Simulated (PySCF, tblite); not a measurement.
**C4H12GeSSi2: geometry, infrared bands and NMR shifts**

Aim: predict the infrared bands and NMR shifts of C4H12GeSSi2 (`CS[Si@@H](C#[C][GeH3])C[SiH3]`).

The runs use tblite 0.8.0 and PySCF 2.14.0, with density-fitted response routines of our own; the level of theory stands in each step. All values are computed, except where a source is named. Atoms are numbered from 0 throughout.

## Step 1: The molecule as given

20 atoms, charge 0, multiplicity 1; geometry from: force field or distance geometry start.

Bonds of the start (Å): C0–S1 1.81, S1–Si2 2.15, Si2–C3 1.82, C3–C4 1.21, C4–Ge5 1.92, Si2–C6 1.83, C6–Si7 1.84, C0–H8 1.12, C0–H9 1.11, C0–H10 1.13, Si2–H11 1.49, Ge5–H12 1.54, Ge5–H13 1.56, Ge5–H14 1.55, C6–H15 1.13, C6–H16 1.13, Si7–H17 1.48, Si7–H18 1.45, Si7–H19 1.49.

## Step 2: Geometry optimisation with GFN2-xTB

What the job is given:

```
{"job": {"kind": "relax", "xc": "GFN2-xTB", "basis": "xTB"}, "charge": 0, "multiplicity": 1}
C     -0.482600     3.213600    -1.287800
S      0.463000     1.671900    -1.430800
Si     0.311500     0.637400     0.448000
C     -1.023000    -0.601400     0.361400
C     -1.899800    -1.428200     0.318300
Ge    -3.306500    -2.727200     0.245900
C      1.894100    -0.023500     1.091800
Si     2.999500    -0.814900    -0.149700
H     -0.088000     3.864100    -0.466500
H     -0.438500     3.814600    -2.215800
H     -1.580800     3.025500    -1.125600
H     -0.137000     1.674800     1.424800
H     -4.628800    -2.100000    -0.234000
H     -2.833800    -3.850000    -0.727300
H     -3.604900    -3.321400     1.641600
H      1.733700    -0.724200     1.968900
H      2.468100     0.859600     1.504200
H      2.791500    -2.275600    -0.243600
H      2.961400    -0.228300    -1.473100
H      4.395700    -0.656000     0.346200
```

Command:

```sh
> OMP_NUM_THREADS=1 python probes_run.py task.json out
```

This one command runs all jobs of the session in turn.

Log:

```text
step      E/eV     max force
  0    -631.94732    2.398
  1    -632.18555    1.246
  2    -632.22459    2.879
  3    -632.27881    0.811
  4    -632.30610    0.610
  5    -632.32934    0.281
  6    -632.33618    0.235
  7    -632.34447    0.262
  8    -632.35130    0.235
  9    -632.35765    0.157
 10    -632.36250    0.132
 11    -632.36605    0.119
 12    -632.36859    0.103
 13    -632.37057    0.102
 14    -632.37235    0.105
 15    -632.37410    0.096
 16    -632.37584    0.106
 17    -632.37758    0.088
 18    -632.37907    0.081
 19    -632.38016    0.070
 20    -632.38098    0.074
 21    -632.38171    0.070
 22    -632.38249    0.073
 23    -632.38348    0.083
 24    -632.38471    0.102
 25    -632.38610    0.117
 26    -632.38742    0.096
 27    -632.38849    0.090
 28    -632.38935    0.070
 29    -632.39014    0.069
 30    -632.39096    0.067
 31    -632.39174    0.078
 32    -632.39242    0.054
 33    -632.39301    0.062
 34    -632.39367    0.071
 35    -632.39451    0.104
 36    -632.39550    0.122
 37    -632.39653    0.097
 38    -632.39757    0.095
 39    -632.39885    0.112
 40    -632.40078    0.128
 41    -632.40358    0.147
 42    -632.40649    0.117
 43    -632.40848    0.088
 44    -632.40977    0.102
 45    -632.41141    0.120
 46    -632.41410    0.181
 47    -632.41783    0.177
 48    -632.42122    0.219
 49    -632.42486    0.101
 50    -632.42670    0.127
 51    -632.42972    0.153
 52    -632.43314    0.160
 53    -632.43624    0.113
 54    -632.43838    0.099
 55    -632.44038    0.144
 56    -632.44311    0.167
 57    -632.44749    0.156
 58    -632.45303    0.109
 59    -632.45477    0.104
 60    -632.45676    0.110
 61    -632.45891    0.137
 62    -632.46179    0.169
 63    -632.46397    0.144
 64    -632.46154    0.234
 65    -632.46631    0.107
 66    -632.46709    0.057
 67    -632.46844    0.055
 68    -632.46892    0.091
 69    -632.46975    0.111
 70    -632.47115    0.098
 71    -632.47219    0.054
 72    -632.47297    0.070
 73    -632.47363    0.072
 74    -632.47418    0.097
 75    -632.47475    0.067
 76    -632.47523    0.049
 77    -632.47569    0.040
 78    -632.47608    0.050
 79    -632.47699    0.071
 80    -632.47806    0.074
 81    -632.47904    0.056
 82    -632.47957    0.042
 83    -632.47989    0.040
 84    -632.48025    0.046
 85    -632.48073    0.050
 86    -632.48134    0.050
 87    -632.48196    0.041
 88    -632.48239    0.032
 89    -632.48262    0.035
 90    -632.48288    0.043
 91    -632.48319    0.044
 92    -632.48353    0.035
 93    -632.48385    0.035
 94    -632.48416    0.043
 95    -632.48448    0.040
 96    -632.48479    0.036
 97    -632.48506    0.038
 98    -632.48526    0.038
 99    -632.48546    0.035
100    -632.48569    0.029
101    -632.48588    0.026
102    -632.48602    0.024
103    -632.48613    0.022
104    -632.48625    0.021
105    -632.48640    0.025
106    -632.48653    0.053
107    -632.48665    0.061
108    -632.48680    0.025
109    -632.48714    0.063
110    -632.48742    0.081
111    -632.48784    0.067
112    -632.48816    0.035
113    -632.48843    0.043
114    -632.48873    0.063
115    -632.48914    0.069
116    -632.48968    0.060
117    -632.49026    0.040
118    -632.49052    0.036
119    -632.49066    0.033
120    -632.49086    0.033
121    -632.49107    0.034
122    -632.49129    0.036
123    -632.49145    0.037
124    -632.49159    0.030
125    -632.49177    0.035
126    -632.49203    0.048
127    -632.49236    0.057
128    -632.49266    0.046
129    -632.49295    0.049
130    -632.49325    0.045
131    -632.49359    0.044
132    -632.49396    0.053
133    -632.49429    0.048
134    -632.49459    0.036
135    -632.49486    0.032
136    -632.49507    0.038
137    -632.49522    0.030
138    -632.49538    0.024
139    -632.49568    0.030
140    -632.49582    0.030
141    -632.49616    0.036
142    -632.49638    0.032
143    -632.49661    0.036
144    -632.49680    0.035
145    -632.49698    0.033
146    -632.49712    0.023
147    -632.49723    0.019
148    -632.49730    0.019
149    -632.49737    0.020
150    -632.49744    0.021
151    -632.49752    0.021
152    -632.49760    0.018
153    -632.49765    0.012
154    -632.49767    0.011
155    -632.49769    0.012
156    -632.49772    0.012
157    -632.49776    0.015
158    -632.49780    0.016
159    -632.49785    0.015
160    -632.49789    0.012
161    -632.49791    0.010
162    -632.49793    0.008
```

Relaxation path: (not every step is listed)

```
step  energy from step 0 (eV)  largest force (eV/Å)
   0                   0.0000                2.3976
   1                  -0.2382                1.2460
   2                  -0.2773                2.8792
   3                  -0.3315                0.8107
   4                  -0.3588                0.6104
   5                  -0.3820                0.2810
   6                  -0.3889                0.2349
   7                  -0.3972                0.2624
   8                  -0.4040                0.2350
  22                  -0.4352                0.0734
  36                  -0.4482                0.1216
  50                  -0.4794                0.1268
  64                  -0.5142                0.2337
  78                  -0.5288                0.0500
  92                  -0.5362                0.0354
 106                  -0.5392                0.0528
 120                  -0.5435                0.0328
 134                  -0.5473                0.0365
 148                  -0.5500                0.0188
 157                  -0.5504                0.0147
 158                  -0.5505                0.0156
 159                  -0.5505                0.0147
 160                  -0.5506                0.0121
 161                  -0.5506                0.0099
 162                  -0.5506                0.0083
```

Close pairs (by a distance rule), those that changed most:

```
   bond  before (Å)  after (Å)  change (Å)
Ge5–H13       1.559      1.491      -0.069
 C6–Si7       1.841      1.906      +0.065
 Si2–C6       1.832      1.890      +0.058
Ge5–H14       1.546      1.491      -0.055
Ge5–H12       1.540      1.492      -0.048
 C6–H15       1.134      1.089      -0.045
 C6–H16       1.131      1.090      -0.042
 C0–H10       1.126      1.086      -0.040
```

The final coordinates are the input of the step that follows.

## Step 3: Harmonic vibrations with GFN2-xTB

What the job is given:

```
{"job": {"kind": "ir", "xc": "GFN2-xTB", "basis": "xTB"}, "charge": 0, "multiplicity": 1}
C     -0.992594     2.585835    -1.263482
S      0.757147     2.184887    -0.980096
Si     0.581624     1.049976     0.847989
C     -0.762816    -0.196248     0.581879
C     -1.641093    -0.989303     0.321169
Ge    -2.985670    -2.262382    -0.067884
C      2.240675     0.200761     1.164124
Si     2.747256    -1.116516    -0.117440
H     -1.365318     3.201155    -0.450456
H     -1.040335     3.135112    -2.197769
H     -1.566989     1.667026    -1.336754
H      0.153368     1.967942     1.911679
H     -4.174136    -1.557327    -0.630909
H     -2.453978    -3.238518    -1.061175
H     -3.363346    -2.963640     1.192295
H      2.196049    -0.258016     2.151033
H      3.018105     0.962680     1.212449
H      1.732109    -2.172388    -0.139938
H      2.881094    -0.505586    -1.437422
H      4.033700    -1.684770     0.297670
```

Log:

```text
mode    cm-1     km/mol
  1      12.8      0.02
  2      25.6      0.02
  3      33.7      0.58
  4      45.0      2.43
  5      57.3      2.41
  6      93.1      0.81
  7     124.2      0.27
  8     129.6      2.53
  9     138.7      2.80
 10     161.2      2.45
 11     188.6      4.34
 12     231.4      1.53
 13     290.0     16.03
 14     297.1      8.70
 15     345.4     14.63
 16     479.2     64.18
 17     497.0     16.96
 18     524.1     39.02
 19     542.0     90.63
 20     542.9     99.41
 21     592.0     94.55
 22     631.1    113.83
 23     705.8    136.84
 24     714.4    211.14
 25     730.4     33.10
 26     755.6    595.67
 27     781.1    271.11
 28     786.8    189.34
 29     793.1    462.17
 30     800.8     36.77
 31     839.3    111.37
 32     841.1    117.02
 33     844.6     92.86
 34     951.0      0.18
 35     961.9      3.74
 36    1025.2      4.87
 37    1138.6     77.52
 38    1323.8      3.79
 39    1449.0      0.11
 40    1456.5      3.81
 41    1458.8      5.59
 42    2017.3    177.77
 43    2089.6    385.91
 44    2096.2    387.27
 45    2195.1    300.32
 46    2220.9      3.44
 47    2239.6    419.56
 48    2250.4    238.32
 49    2290.5    237.52
 50    2982.2     43.33
 51    2990.8     15.90
 52    3025.7      5.52
 53    3031.3     11.34
 54    3058.3      2.91
```

Which atoms move in the most intense modes:

```
cm⁻¹  km/mol                                   atoms
 756   595.7            H13 23 %, H12 22 %, H14 22 %
 781   271.1                      H18 45 %, H17 41 %
 793   462.2  H19 29 %, H17 27 %, Si7 17 %, H18 13 %
2090   385.9            H12 59 %, H14 22 %, H13 18 %
2096   387.3                      H13 51 %, H14 47 %
2195   300.3                                H11 96 %
2240   419.6                                H19 93 %
2250   238.3                                H17 94 %
```

## Step 4: NMR shieldings: PBE0/pcSseg-1

Same as in step 3 but for these lines:

```diff
@@ -1,2 +1,2 @@
-{"job": {"kind": "ir", "xc": "GFN2-xTB", "basis": "xTB"}, "charge": 0, "multiplicity": 1}
+{"job": {"kind": "nmr", "xc": "PBE0", "basis": "pcSseg-1"}, "charge": 0, "multiplicity": 1}
 C     -0.992594     2.585835    -1.263482
```

Level: GIAO PBE0/pcSseg-1 NMR shielding, non-relativistic, gas phase.

Log:

```text
coarse grid: 76944 points
cycle   1  E = -3212.5794870810  dE = -1.805e-01  |g| = 9.683e-01  |ddm| = 4.393e+00
cycle   2  E = -3212.5512348624  dE =  2.825e-02  |g| = 9.901e-01  |ddm| = 1.367e+00
cycle   3  E = -3212.6753187639  dE = -1.241e-01  |g| = 1.107e-01  |ddm| = 7.958e-01
cycle   4  E = -3212.6754036880  dE = -8.492e-05  |g| = 1.021e-01  |ddm| = 1.572e-01
cycle   5  E = -3212.6780386976  dE = -2.635e-03  |g| = 1.152e-02  |ddm| = 7.892e-02
cycle   6  E = -3212.6780721416  dE = -3.344e-05  |g| = 3.716e-03  |ddm| = 1.658e-02
cycle   7  E = -3212.6780755454  dE = -3.404e-06  |g| = 7.459e-04  |ddm| = 5.343e-03
final grid: 157936 points
cycle   8  E = -3212.6780605505  dE = -5.889e-08  |g| = 8.179e-04  |ddm| = 3.530e-03
cycle   9  E = -3212.6780604371  dE =  1.134e-07  |g| = 1.049e-03  |ddm| = 2.079e-03
cycle  10  E = -3212.6780607203  dE = -2.833e-07  |g| = 1.321e-04  |ddm| = 1.153e-03
cycle  11  E = -3212.6780607239  dE = -3.598e-09  |g| = 5.530e-05  |ddm| = 1.322e-04
cycle  12  E = -3212.6780607247  dE = -7.990e-10  |g| = 6.754e-06  |ddm| = 4.657e-05
converged SCF energy = -3212.6780607247

GIAO shielding tensors (ppm)
atom      isotropic    diamagn.    paramagn.     s11        s22        s33       span
  0 C      172.269     252.533     -80.264    159.410    167.716    189.682     30.271
  1 S      691.842    1060.685    -368.843    610.076    643.239    822.212    212.136
  2 Si     373.904     882.871    -508.967    341.625    354.852    425.236     83.611
  3 C       68.622     266.846    -198.224    -34.770    -28.065    268.699    303.469
  4 C       71.692     276.727    -205.035    -25.388    -14.774    255.238    280.627
  5 Ge    1618.297    2754.779   -1136.482   1589.144   1594.715   1671.032     81.887
  6 C      195.958     258.561     -62.603    185.778    198.665    203.430     17.652
  7 Si     424.958     880.364    -455.407    404.388    408.123    462.362     57.974
  8 H       29.691      30.275      -0.585     24.603     26.804     37.665     13.062
  9 H       29.582      29.665      -0.082     23.654     26.624     38.470     14.816
 10 H       29.340      33.246      -3.906     22.625     29.182     36.213     13.588
 11 H       26.413      29.846      -3.433     23.129     23.917     32.191      9.062
 12 H       27.779      28.066      -0.287     20.560     23.387     39.391     18.832
 13 H       27.749      28.588      -0.840     20.575     23.456     39.215     18.640
 14 H       27.782      27.926      -0.144     20.692     22.985     39.671     18.979
 15 H       31.714      31.466       0.248     26.676     28.371     40.095     13.419
 16 H       31.725      29.960       1.765     26.607     28.916     39.652     13.045
 17 H       27.520      30.810      -3.290     23.129     27.627     31.803      8.674
 18 H       27.576      30.172      -2.597     23.337     27.548     31.842      8.505
 19 H       27.702      28.764      -1.061     23.884     25.120     34.103     10.219
```

Run time: 2 min. Hardware: 1 thread of Arm Neoverse V1, shared host; peak memory 1.2 GiB.

Shifts follow as δ = σ(reference) − σ, with reference shieldings (ppm) from runs at the same level and on the same kind of geometry: ¹H TMS 31.72, ¹³C TMS 186.9, ²⁹Si TMS 349.2, ³³S CS2 504, ⁷³Ge GeMe4 1331. The references are single molecules in the gas phase. Atoms listed in one row are averaged.

```
        atoms                              environment  σ (ppm)  δ (ppm)
           C3                            alkyne carbon     68.6    118.3
           C4                            alkyne carbon     71.7    115.2
           C0                methyl carbon bonded to S    172.3     14.7
           C6                   sp3 CH2 bonded to 2 Si    196.0     -9.0
          H11   hydrogen on a silicon bonded to 2 C, S    26.41     5.30
H17, H18, H19        hydrogen on a silicon bonded to C    27.60     4.12
H12, H13, H14      hydrogen on a germanium bonded to C    27.77     3.95
  H8, H9, H10  hydrogen on a methyl carbon bonded to S    29.54     2.18
          H15    hydrogen on an sp3 CH2 bonded to 2 Si    31.71     0.00
          H16    hydrogen on an sp3 CH2 bonded to 2 Si    31.73    -0.01
           S1                   sulfur bonded to C, Si      692     -188
          Si2              silicon bonded to 2 C, S, H    373.9    -24.7
          Si7                 silicon bonded to C, 3 H    425.0    -75.8
          Ge5               germanium bonded to C, 3 H     1618     -287
```

Charges from the same density, by scheme (e):

```
atoms  Mulliken    IAO  Hirshfeld  ESP fit
   C0     -0.40  -0.50      -0.12    -0.53
   S1     -0.30  -0.19      -0.09    -0.22
  Si2      0.79   0.85       0.35     0.38
   C3     -0.39  -0.33      -0.15    -0.12
   C4     -0.29  -0.28      -0.14    -0.21
  Ge5      0.36   0.53       0.34     0.35
   C6     -0.86  -0.82      -0.24    -0.46
  Si7      0.50   0.61       0.31     0.47
```

Mayer bond orders: C0–S1 1.00, S1–Si2 1.00, Si2–C3 0.89, C3–C4 2.71, C4–Ge5 0.80, Si2–C6 0.95, C6–Si7 0.90.

## Step 5: Outcome

| quantity | value |
| --- | --- |
| strongest single infrared mode (GFN2-xTB) | 756 cm⁻¹, 596 km/mol |
| zero-point energy (GFN2-xTB) | 81.2 kcal/mol |
| ¹³C shifts against TMS (PBE0/pcSseg-1) | 118.3, 115.2, 14.7, -9.0 ppm |
| ¹H shifts against TMS (PBE0/pcSseg-1, means over atoms taken as alike) | 5.30, 4.12, 3.95, 2.18, 0.00, -0.01 ppm |
| ³³S shifts against CS2 (PBE0/pcSseg-1) | -188 ppm |
| ²⁹Si shifts against TMS (PBE0/pcSseg-1) | -24.7, -75.8 ppm |
| ⁷³Ge shifts against GeMe4 (PBE0/pcSseg-1) | -287 ppm |

Relaxing lowered the energy by 0.551 eV in 162 steps; the close pair that moved most is Ge5–H13, from 1.559 to 1.491 Å. No mode is imaginary among the 54: a minimum at this level. The strongest single mode, at 756 cm⁻¹, has its largest shares on H13, H12 and H14 (the list is cut at 3 atoms). GFN2-xTB is a fitted tight-binding method: band positions and strengths are rough. Its intensities can rank the bands wrongly. At PBE0/pcSseg-1: The widest tensor belongs to C3: span 303 ppm, with a paramagnetic part of -198 ppm. Spin-orbit coupling is left out, which matters for shieldings and couplings at and beside the heavy atoms.
